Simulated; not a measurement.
# Sr4NbO: what a guessed cell relaxes into

Where does this trial cell of Sr4NbO go when cell and atoms are let free?

Computed with an electronic-structure code (DFT PBE, scalar-relativistic, plane waves, PAW, unless a step's input says otherwise).

1 further run of the same task is left out (set aside as unsound or not needed).

**1. The starting structure**

It takes space group F-43m (No. 216, cubic). Conventional cell: a = 8.621 Å, b = 8.621 Å, c = 8.621 Å, α = 90.00°, β = 90.00°, γ = 90.00°. Sr (site symmetry 3m) has 6 Sr at 3.05 Å and 3 Nb at 3.57 Å and 3 O at 3.57 Å as nearest neighbours. Nb (site symmetry -43m) is surrounded by 12 Sr at 3.57 Å and 4 O at 3.73 Å. O (site symmetry -43m) is surrounded by 12 Sr at 3.57 Å and 4 Nb at 3.73 Å.

As a file:

```
Sr Nb O
1.0
     0.00000    4.31026    4.31026
     4.31026    0.00000    4.31026
     4.31026    4.31026    0.00000
Sr Nb O
4 1 1
Direct
  0.12500 0.62500 0.62500
  0.62500 0.62500 0.62500
  0.62500 0.12500 0.62500
  0.62500 0.62500 0.12500
  0.00000 0.00000 0.00000
  0.25000 0.25000 0.25000
```

The cell is invented: species swapped into a database cell of ZrZnNi4 (F-43m, No. 216), with Nb on the Zr sites, O on the Zn sites and Sr on the Ni sites. Its size is a rough estimate.

**2. The guess as it stands, on a coarse mesh**

input.yaml reads:

```yaml
crystal:
  lattice:
    - [0.0, 4.31026408, 4.31026408]
    - [4.31026408, 0.0, 4.31026408]
    - [4.31026408, 4.31026408, 0.0]
  atoms:
    - { symbol: Sr, position: [0.125, 0.625, 0.625] }
    - { symbol: Sr, position: [0.625, 0.625, 0.625] }
    - { symbol: Sr, position: [0.625, 0.125, 0.625] }
    - { symbol: Sr, position: [0.625, 0.625, 0.125] }
    - { symbol: Nb, position: [0.0, 0.0, 0.0] }
    - { symbol: O, position: [0.25, 0.25, 0.25] }
basis:
  ecutwfc: 420
kpoints:
  mp_grid: { grid: [4, 4, 4] }
hamiltonian:
  xc: pbe
scf:
  occupations: { method: gaussian, width: 0.1 }
  lower_state_search: "off"
output:
  forces: true
  stress: true
  eigenvalues: true
```

Command:

```
> dft run input.yaml --threads 1 --pin off --max-ram 2560MiB --backend cpu --events-out ev --progress --plain --runs-dir out
```

Output, shortened:

```text
[...]
SCF converged after 8 iterations
Free energy (F): -19285.204110 eV
[...]
E sigma→0 (E₀):  -19285.163294 eV
Entropy (-TS):   -0.081632 eV (-13.605 meV/atom)
Fermi energy:    9.487013 eV
[...]
--- Forces (eV/Å), atoms counted from 1 ---
  atom   1  Sr    -0.15085550     0.15085550     0.15085550
  atom   2  Sr    -0.15085550    -0.15085550    -0.15085550
  atom   3  Sr     0.15085550    -0.15085550     0.15085550
  atom   4  Sr     0.15085550     0.15085550    -0.15085550
  atom   5  Nb    -0.00000000     0.00000000     0.00000000
  atom   6  O      0.00000000    -0.00000000     0.00000000
[...]
--- Stress (GPa, compression-positive) ---
        8.077195      -0.000000      -0.000000
       -0.000000       8.077195       0.000000
       -0.000000       0.000000       8.077195
  P = ⅓ Tr σ = 8.0772 GPa (80.772 kbar)
--- Band table (eV; the first three rows and the last of 8) ---
[...]
```

It took 1.8 s on 1 thread of AMD EPYC 9R45 (Zen 5), shared host; peak memory 0.43 GiB.

The probe gives pressure 8.1 GPa, largest force 0.26 eV/Å, gap on this mesh none (metal). A cheap, loose relaxation comes first.

**3. Rough relaxation on the coarse mesh**

input.yaml: that of step 2 with these lines changed.

```diff
@@ -25 +25,9 @@
   eigenvalues: true
+  populations: true
+magnetization:
+  spin_polarized: true
+relax:
+  adjacent_minimum: "off"
+  f_tol: 0.04
+  max_steps: 70
+  cell: { stress_tol: 0.4 }
```

Command:

```
> dft run input.yaml --threads 1 --pin off --max-ram 2560MiB --backend cpu --events-out ev --progress --plain --runs-dir out
```

Output:

```text
Warning: RAYON_NUM_THREADS=1 ignored (pool sized by the plan → 1); use --threads N
band count auto-derived: 37 (N_el = 59.0; filled up to band 30; 36 by the electrons, moments and atoms)
Engine: dft, x86_64-unknown-linux-gnu
Pseudopotentials: kind: paw
Pseudopotential: Sr, paw, valence charge 10, recommended cutoff 420 eV (normal), Sr.paw
Pseudopotential: Nb, paw, valence charge 13, recommended cutoff 420 eV (normal), Nb.paw
Pseudopotential: O, paw, valence charge 6, recommended cutoff 420 eV (normal), O.paw
Functional definition: PBE
  parameter kappa = 0.804
  parameter beta = 0.06672455060314922
  exchange = pbe_x(kappa = kappa, mu = beta*pi^2/3)
  correlation = pbe_c(beta = beta)
Crystal: 6 atoms, lattice volume = 160.155 Å³
Basis set: ecut = 420 eV, 3119 PW (Γ), exchange–correlation on 90×90×90 points (8 copies of the dense FFT grid, shifted against one another)
Bands: 37, of which v1, the nominal top of the filled ones, is band 30 counted from 1 (29 counted from 0)
Symmetry: 24 space group operations
Space group: F-43m (ITA 216), of the structure as read, at distance tolerance 5.4e-5 Å
k-points: 8 of 64 (time reversal used)
Non-local potential: Sr, projectors of the file, l = 0: 3, l = 1: 2, l = 2: 2
Non-local potential: Nb, projectors of the file, l = 0: 3, l = 1: 2, l = 2: 2, l = 3: 1
Non-local potential: O, projectors of the file, l = 0: 2, l = 1: 2, l = 2: 1
PAW form: soft (Blöchl's): semilocal exchange-correlation on the pseudo side does not see the compensation charge
PAW one-centre angular grid: Sr, 110 points (default); XC on 64 Gauss nodes
PAW one-centre angular grid: Nb, 590 points (default); XC on 64 Gauss nodes
PAW one-centre angular grid: O, 110 points (default); XC on 64 Gauss nodes
Initial density: superposition of atomic densities (chi_scale 0.1, normalization cell, long waves kept (reshape's long-wave potential 0.00 eV rms))
Initial wavefunctions: pseudopotential atomic-orbital guess
Functional: x = pbe(κ = 0.804, μ = 0.2195149727645171), c = pbe(β = 0.06672455060314922)
SCF iter   1: F=—  HF=-19320.239822 eV  |F-HF|=—  |Δ(HF+E_count)|=         —  Δρ=1.32e-1 (↑1.32e-1 ↓1.32e-1)  dr2=2.64e2  dr2_m=0.00e0  M=0.000 μB ∫|m|=0.000 μB  β_m=0.30  ethr=3.10e-3  ⟨swp⟩=11.9  Hψ=2160  notcnv=0
preconditioner: auto → Kerker (q_TF=auto, 2.310 Å⁻¹)  [metal: Δε(μ)=0.061 eV  Ē_g=3.116 eV  σ=0.100 eV  W_gap=0.31  n_scr=26 (ndim 8)  ℏωp=12.8 eV  f_vac=0.000  D(μ)=11.61/eV (n_scr^D=136)]
spin=Collinear: Kerker preconditioning applied to the charge; magnetization (m = ρ↑ − ρ↓) channel mixes plain (no charge-response kernel on spin).
SCF iter   2: F=—  HF=-19287.795627 eV  |F-HF|=—  |Δ(HF+E_count)|=    3.24e1  Δρ=3.74e-2 (↑3.74e-2 ↓3.74e-2)  dr2=2.15e1  dr2_m=0.00e0  M=0.000 μB ∫|m|=0.000 μB  β_m=0.30  ethr=3.10e-3  ⟨swp⟩=7.2  Hψ=1420  notcnv=0  defer=14
SCF iter   3: F=—  HF=-19286.255881 eV  |F-HF|=—  |Δ(HF+E_count)|=    1.54e0  Δρ=2.34e-2 (↑2.34e-2 ↓2.34e-2)  dr2=1.06e1  dr2_m=0.00e0  M=0.000 μB ∫|m|=0.000 μB  β_m=0.28  ethr=3.10e-3  ⟨swp⟩=6.5  Hψ=786  notcnv=0  defer=9
SCF iter   4: F=—  HF=-19285.803273 eV  |F-HF|=—  |Δ(HF+E_count)|=   4.53e-1  Δρ=1.95e-2 (↑1.95e-2 ↓1.95e-2)  dr2=2.52e0  dr2_m=0.00e0  M=0.000 μB ∫|m|=0.000 μB  β_m=0.33  ethr=3.10e-3  ⟨swp⟩=5.0  Hψ=680  notcnv=0  defer=8
SCF iter   5: F=—  HF=-19285.981824 eV  |F-HF|=—  |Δ(HF+E_count)|=   1.79e-1  Δρ=3.28e-2 (↑3.28e-2 ↓3.28e-2)  dr2=1.22e1  dr2_m=0.00e0  M=0.000 μB ∫|m|=0.000 μB  β_m=0.42  ethr=3.10e-3  ⟨swp⟩=6.0  Hψ=643  notcnv=0  defer=11  recentre
SCF iter   6: F=—  HF=-19278.379964 eV  |F-HF|=—  |Δ(HF+E_count)|=    7.60e0  Δρ=5.20e-2 (↑4.97e-2 ↓5.20e-2)  dr2=5.42e-1  dr2_m=3.72e0  M=10.379 μB ∫|m|=10.379 μB  ethr=3.10e-3  ⟨swp⟩=4.6  Hψ=597  notcnv=0  defer=10
Mixer restart at iter 6: flushing history
SCF iter   7: F=—  HF=-19284.551918 eV  |F-HF|=—  |Δ(HF+E_count)|=         —  Δρ=1.99e-2 (↑1.61e-2 ↓1.99e-2)  dr2=2.54e-1  dr2_m=4.40e-1  M=6.381 μB ∫|m|=6.385 μB  β_m=0.42  ethr=9.18e-4  ⟨swp⟩=6.4  Hψ=1955  notcnv=0  defer=37
SCF iter   8: F=—  HF=-19284.977347 eV  |F-HF|=—  |Δ(HF+E_count)|=   4.25e-1  Δρ=1.53e-2 (↑1.53e-2 ↓1.18e-2)  dr2=1.28e-1  dr2_m=2.46e-1  M=5.666 μB ∫|m|=5.670 μB  β_m=0.70  ethr=4.31e-4  ⟨swp⟩=4.1  Hψ=1152  notcnv=0  defer=27
SCF iter   9: F=—  HF=-19285.402561 eV  |F-HF|=—  |Δ(HF+E_count)|=   4.25e-1  Δρ=1.22e-2 (↑7.09e-3 ↓1.22e-2)  dr2=2.22e-1  dr2_m=1.03e-1  M=4.753 μB ∫|m|=4.770 μB  β_m=0.85  ethr=2.17e-4  ⟨swp⟩=3.1  Hψ=1094  notcnv=0  defer=27
SCF iter  10: F=—  HF=-19285.663889 eV  |F-HF|=—  |Δ(HF+E_count)|=   2.61e-1  Δρ=3.45e-3 (↑3.45e-3 ↓2.87e-3)  dr2=8.92e-2  dr2_m=5.92e-3  M=3.453 μB ∫|m|=3.805 μB  β_m=0.85  ethr=2.17e-4  ⟨swp⟩=2.8  Hψ=1150  notcnv=0  defer=27
SCF iter  11: F=—  HF=-19285.679741 eV  |F-HF|=—  |Δ(HF+E_count)|=   1.59e-2  Δρ=2.03e-3 (↑2.03e-3 ↓1.59e-3)  dr2=3.33e-2  dr2_m=2.14e-3  M=3.207 μB ∫|m|=3.662 μB  β_m=0.93  ethr=1.51e-4  ⟨swp⟩=2.1  Hψ=741  notcnv=0  defer=25
SCF iter  12: F=—  HF=-19285.683984 eV  |F-HF|=—  |Δ(HF+E_count)|=   4.24e-3  Δρ=1.27e-3 (↑5.19e-4 ↓1.27e-3)  dr2=8.05e-3  dr2_m=4.89e-4  M=3.093 μB ∫|m|=3.588 μB  β_m=0.96  ethr=5.64e-5  ⟨swp⟩=2.0  Hψ=709  notcnv=0  defer=25
SCF iter  13: F=—  HF=-19285.683894 eV  |F-HF|=—  |Δ(HF+E_count)|=   8.92e-5  Δρ=4.42e-4 (↑3.09e-4 ↓4.42e-4)  dr2=7.82e-4  dr2_m=1.39e-4  M=3.104 μB ∫|m|=3.582 μB  β_m=0.98  ethr=1.36e-5  ⟨swp⟩=2.0  Hψ=657  notcnv=0  defer=25
SCF iter  14: F=—  HF=-19285.684074 eV  |F-HF|=—  |Δ(HF+E_count)|=   1.80e-4  Δρ=1.24e-4 (↑8.72e-5 ↓1.24e-4)  dr2=3.40e-5  dr2_m=1.34e-5  M=3.094 μB ∫|m|=3.576 μB  β_m=0.99  ethr=1.33e-6  ⟨swp⟩=2.4  Hψ=734  notcnv=0  defer=25
SCF iter  15: F=—  HF=-19285.684220 eV  |F-HF|=—  |Δ(HF+E_count)|=   1.46e-4  Δρ=3.67e-5 (↑3.55e-5 ↓3.67e-5)  dr2=1.75e-6  dr2_m=1.73e-6  M=3.097 μB ∫|m|=3.579 μB  β_m=1.00  ethr=5.76e-8  ⟨swp⟩=2.4  Hψ=929  notcnv=0  defer=27
SCF iter  16: F=—  HF=-19285.684226 eV  |F-HF|=—  |Δ(HF+E_count)|=   6.09e-6  Δρ=1.31e-5 (↑1.15e-5 ↓1.31e-5)  dr2=1.67e-7  dr2_m=2.03e-7  M=3.094 μB ∫|m|=3.578 μB  β_m=1.00  ethr=2.97e-9  ⟨swp⟩=3.3  Hψ=1147  notcnv=0  defer=27
SCF iter  17: F=—  HF=-19285.684226 eV  |F-HF|=—  |Δ(HF+E_count)|=   2.78e-7  Δρ=8.02e-6 (↑4.85e-6 ↓8.02e-6)  dr2=1.97e-7  dr2_m=2.83e-8  M=3.095 μB ∫|m|=3.578 μB  β_m=0.94  ethr=1.69e-10  ⟨swp⟩=13.5  Hψ=3311  notcnv=0
SCF iter  18: F=—  HF=-19285.684227 eV  |F-HF|=—  |Δ(HF+E_count)|=   1.03e-7  Δρ=5.05e-6 (↑5.05e-6 ↓4.74e-6)  dr2=1.96e-7  dr2_m=1.77e-9  M=3.095 μB ∫|m|=3.578 μB  β_m=0.72  ethr=2.82e-10  ⟨swp⟩=2.4  Hψ=735  notcnv=0
SCF iter  19: F=-19285.684227 eV  HF=-19285.684227 eV  |F-HF|=1.97e-8  |Δ(HF+E_count)|=   1.05e-8  Δρ=1.96e-6 (↑1.96e-6 ↓1.46e-6)  dr2=2.35e-8  dr2_m=4.95e-10  M=3.095 μB ∫|m|=3.578 μB  ethr=1.69e-10  ⟨swp⟩=2.2  Hψ=1735  notcnv=0
SCF 1 converged in 19 iterations: F = -19285.684227 eV  dr2 = 2.35e-8
relax step   1: F+E_penalty+E_count = -19285.68422655 eV  Δ(F+E_penalty+E_count) = +0.000e0 eV  max|allowed force component| = 8.424e-2 eV/Å  Δτ_max = 0.0000 Å  P = +8.542 GPa  Ω = 160.155 Å³  (19 SCF iters, dr2 threshold 1.00e-7 eV, accepted)
[... from here on, the SCF cycles and remarks between the steps are left out ...]
relax step   2: F+E_penalty+E_count = -19286.60560817 eV  Δ(F+E_penalty+E_count) = -9.214e-1 eV  max|allowed force component| = 1.281e-1 eV/Å  Δτ_max = 0.0111 Å  P = +4.043 GPa  Ω = 184.741 Å³  energy of the carried Pulay correction = -1.106e-2 eV  (11 SCF iters, dr2 threshold 6.00e-7 eV, accepted)
relax step   3: F+E_penalty+E_count = -19286.93344832 eV  Δ(F+E_penalty+E_count) = -3.278e-1 eV  max|allowed force component| = 4.916e-1 eV/Å  Δτ_max = 0.0589 Å  P = +1.172 GPa  Ω = 211.720 Å³  energy of the carried Pulay correction = -2.154e-2 eV  (12 SCF iters, dr2 threshold 6.00e-7 eV, accepted)
relax step   4: F+E_penalty+E_count = -19287.04769509 eV  Δ(F+E_penalty+E_count) = -1.142e-1 eV  max|allowed force component| = 5.856e-2 eV/Å  Δτ_max = 0.0481 Å  P = -0.157 GPa  Ω = 225.382 Å³  energy of the carried Pulay correction = -2.630e-2 eV  (11 SCF iters, dr2 threshold 6.00e-7 eV, accepted)
relax step   5: F+E_penalty+E_count = -19287.05037718 eV  Δ(F+E_penalty+E_count) = -2.682e-3 eV  max|allowed force component| = 2.115e-3 eV/Å  Δτ_max = 0.0052 Å  P = -0.007 GPa  Ω = 223.667 Å³  energy of the carried Pulay correction = -2.572e-2 eV  (10 SCF iters, dr2 threshold 2.14e-7 eV, accepted)
relax step   6: F+E_penalty+E_count = -19287.19632672 eV  Δ(F+E_penalty+E_count) = -1.459e-1 eV  max|allowed force component| = 1.886e-3 eV/Å  Δτ_max = 0.0000 Å  P = +0.750 GPa  Ω = 223.667 Å³  stress off target by 7.50e-1 GPa  SCF on the basis re-selected at this cell (its energy is not comparable with the rows above)  (11 SCF iters)
relax step   7: F+E_penalty+E_count = -19287.21909943 eV  Δ(F+E_penalty+E_count) = -2.277e-2 eV  max|allowed force component| = 2.379e-3 eV/Å  Δτ_max = 0.0009 Å  P = +0.213 GPa  Ω = 232.619 Å³  energy of the carried Pulay correction = -3.710e-3 eV  (10 SCF iters, dr2 threshold 6.00e-7 eV, accepted)
relax step   8: F+E_penalty+E_count = -19287.22264912 eV  Δ(F+E_penalty+E_count) = -3.550e-3 eV  max|allowed force component| = 2.388e-3 eV/Å  Δτ_max = 0.0000 Å  P = +0.217 GPa  Ω = 232.619 Å³  stress off target by 2.17e-1 GPa  SCF on the basis re-selected at this cell (its energy is not comparable with the rows above)  (8 SCF iters)
basis re-selected at this cell: Δ(F+E_penalty+E_count) = -3.550e-3 eV, ΔP = +0.004 GPa vs the last step (what re-selecting the basis moved, of the pressure what is left beyond the Pulay correction that the steps carried, after the strain that the cell walked since its last selection, with what the two solves' SCF thresholds leave and, on support functions, any second-order correction that the steps lacked; it is no measure of the basis error at this ecutwfc). This SCF's stress stands 2.17e-1 GPa from its target on what of the cell is left free (relax.cell.stress_tol is 4.00e-1 GPa) and its largest allowed force component is 2.39e-3 eV/Å (relax.f_tol is 4.00e-2 eV/Å): within both
SCF converged after 8 iterations
Magnetization: 4.3051 μB (31.6525 up, 27.3475 down)
Absolute magnetization: 5.1264 μB (∫|ρ↑−ρ↓|, with the PAW one-centre terms)
Spin contamination: 0.3899 ħ² per cell (⟨S²⟩ above its minimum at these occupations)
Per-site moments (μB) at R_I (Å): [(0.04479359724129566, 1.419377872692024), (0.044793597241295516, 1.419377872692024), (0.0447935972412959, 1.419377872692024), (0.04479359724129576, 1.4193778726920245), (3.294810623429005, 1.6690778801746329), (-0.2540566100426467, 1.6700194129518864)]
Free energy (F): -19287.222649 eV
Harris-Foulkes:  -19287.222649 eV  (|F-HF|=5.09e-11)
Internal energy: -19287.190830 eV  (E = F + TS)
E sigma→0 (E₀):  -19287.206740 eV
Entropy (-TS):   -0.031819 eV (-5.303 meV/atom)
Fermi energy:    5.967337 eV
--- Per-component energies (eV) ---
  E_band       = -724.812187
  E_kinetic    = 1532.622182
  E_local      = -4551.716067  (includes V_loc(G=0)·N_el)
  E_nonlocal   = 983.144053
  E_hartree    = 1278.880265
  E_xc         = -932.664925
  E_vxc        = -942.031138  (∫ρ·V_xc dr)
  E_paw        = -14009.658374  (= ΣΔE_a)
  E_vpaw       = -304.593997  (= ΣTr[D̂ρ^β])
  E_aug_tail   = 0.002238  (compensation charges beyond the density's cutoff)
  E_ewald      = -3587.800202
  E_smearing   = -0.031819  (= −TS)
  E_closure    = -0.000000  (closes the sum)
  Σ components = -19287.222649   (vs F -19287.222649, Δ=0.00e0)
--- Forces (eV/Å), atoms counted from 1 ---
  atom   1  Sr     0.00238844    -0.00238844    -0.00238844
  atom   2  Sr     0.00238844     0.00238844     0.00238844
  atom   3  Sr    -0.00238844     0.00238844    -0.00238844
  atom   4  Sr    -0.00238844    -0.00238844     0.00238844
  atom   5  Nb    -0.00000000     0.00000000     0.00000000
  atom   6  O     -0.00000000    -0.00000000    -0.00000000
  max |Σ_I F_I| component: 2.95e-17 eV/Å
--- Stress (GPa, compression-positive) ---
        0.217323       0.000000       0.000000
        0.000000       0.217323       0.000000
        0.000000       0.000000       0.217323
  P = ⅓ Tr σ = 0.2173 GPa (2.173 kbar)
--- Band table (eV; the first three rows and the last of 16) ---
  k-point 0 ↑: bands = ["-49.7624", "-30.4513", "-30.3173", "-30.3173", "-30.3173", "-25.9152", "-25.9152", "-25.9152", "-13.2104", "-12.6959", "-12.6959", "-12.6959", "-12.5390", "-12.5390", "-12.1475", "-12.1475", "-12.1475", "-12.0109", "-12.0109", "-12.0109", "-9.1340", "2.3370", "4.3914", "4.7070", "4.7070", "4.7070", "5.1504", "5.1504", "5.1504", "5.2326", "5.2326", "6.2736", "6.2736", "6.2736", "6.5376", "6.5376", "6.5376"]
[... 3 lines left out ...]
--- Relaxed structure (6 steps of the walk, 6 accepted, 2 SCFs on fresh bases) ---
  F+E_penalty+E_count = -19287.22264912 eV   max|allowed force component| = 2.388e-3 eV/Å   (the final SCF, on the basis selected at the relaxed cell)
  cell:  # Å, volume = 232.6187 Å³
    - [2.929838918914959e-34, 4.88133058797169, 4.88133058797169]
    - [4.88133058797169, 6.002985176255117e-33, 4.88133058797169]
    - [4.88133058797169, 4.88133058797169, 3.40753004699893e-34]
  atoms:
    - { symbol: Sr, position: [0.12383686150873807, 0.6253877128304207, 0.6253877128304206] }
    - { symbol: Sr, position: [0.6253877128304207, 0.6253877128304207, 0.6253877128304207] }
    - { symbol: Sr, position: [0.6253877128304207, 0.12383686150873807, 0.6253877128304206] }
    - { symbol: Sr, position: [0.6253877128304207, 0.6253877128304207, 0.12383686150873807] }
    - { symbol: Nb, position: [1.1948131770399761e-19, 4.1713653022975143e-19, 6.728684733856786e-19] }
    - { symbol: O, position: [0.25, 0.25, 0.25] }
--- Löwdin populations: 6 sites ---
  site symbol       q [e]    m [muB]
     0     Sr      8.9565     0.0349
     1     Sr      8.9565     0.0349
     2     Sr      8.9565     0.0349
     3     Sr      8.9565     0.0349
     4     Nb     13.7477     3.9252
     5      O      6.9369    -0.2893
  spilling = 0.042192 (of n_electrons = 59.000000)
```

Wall time 38 s (1 thread of AMD EPYC 9R45 (Zen 5), shared host); peak memory 0.56 GiB.

The steps of the relaxation:

```csv
step,E - E(step 1) (eV/cell),largest force component (eV/Å),pressure (GPa),volume (Å³)
1,0.0000,0.0842,8.54,160.16
2,-0.9214,0.1281,4.04,184.74
3,-1.2492,0.4916,1.17,211.72
4,-1.3635,0.0586,-0.16,225.38
5,-1.3661,0.0021,-0.01,223.67
6,-1.5121,0.0019,0.75,223.67
7,-1.5349,0.0024,0.21,232.62
8,-1.5384,0.0024,0.22,232.62
```

Step 1 is the start. Steps 6, 8 each repeat the geometry before them on a plane-wave basis chosen anew, so the energy can jump there without any move.

Lengths and angles in the start's conventional setting:

|  | before | after | change |
| --- | --- | --- | --- |
| a (Å) | 8.621 | 9.763 | +13.2 % |
| b (Å) | 8.621 | 9.763 | +13.2 % |
| c (Å) | 8.621 | 9.763 | +13.2 % |
| volume (Å³/atom) | 26.69 | 38.77 | +45.2 % |
| shortest distance (Å) | 3.048 | 3.441 | +12.9 % |
| space group (0.01 Å) | F-43m | F-43m | same |

Forces and stress were held to the start's 24 operations: a distortion of lower symmetry was not tested.

Per atom:

```
atom  moment in the atom's sphere (μB)  Löwdin electrons
 Sr1                              0.04              8.96
 Sr2                              0.04              8.96
 Sr3                              0.04              8.96
 Sr4                              0.04              8.96
 Nb5                              3.29             13.75
  O6                             -0.25              6.94
```

The Löwdin counts miss 2.49 of the 59 electrons, which the atomic orbitals do not span, so they are no charges.

[end of part 1 of 3]
